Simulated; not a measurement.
# Exchange and kinetic functionals tested on atomic densities: P, Al²⁺, Cs⁴⁺, U⁹¹⁺, Co⁴⁺, Yb

An exercise on one series of results from a longer session: the logs are not shown, and one member is left open.

The numbers are computed with a radial shooting solver on a logarithmic mesh, Libxc functionals (non-relativistic Kohn-Sham, LDA (Slater exchange, Perdew-Wang correlation), spin-polarised, spherical densities, point nucleus; open shells are filled with parallel spins first), except any that are marked as measured or tabulated.

**The system**

- species: P ([Ne] 3s2 3p3), Al²⁺ ([Ne] 3s1), Cs⁴⁺ ([Kr] 4d10 5s2 5p3), U⁹¹⁺ (1s1), Co⁴⁺ ([Ar] 3d5), Yb ([Xe] 4f14 6s2)

The first run:

Input:

```text
Z 15
configuration [Ne] 3s2 3p3
relativity non-relativistic
functional lda,pw
spin polarised
nucleus point
```

Steps of the session up to this table: P, [Ne] 3s2 3p3.

One table of the session follows, with a row left open; its other results are not shown here.

From the orbitals of this run (lengths in bohr):

```
  level     <r>  outermost maximum (interpolated)  90 % within  nodes
  2s up  0.5243                             0.422        0.825      1
2s down       ?                                 ?            ?      ?
  2p up  0.4872                             0.354        0.816      0
2p down  0.4865                             0.354        0.814      0
  3s up   1.892                              1.57         2.88      2
3s down   1.922                              1.57         2.95      2
  3p up   2.327                              1.82         3.68      1
3p down   2.497                              1.85         4.05      1
```

**Question.** Estimate the row for 2s down.

As computed: <r>: 0.5238; outermost maximum (interpolated): 0.422; 90 % within: 0.823; nodes: 1. In the column «<r>» it lies between 2p up (0.4872) and 2s up (0.5243).

Time and hardware: 6 timed runs behind this took 0.04 to 0.28 s of wall time each (median 0.12 s), on one thread (processor not recorded).
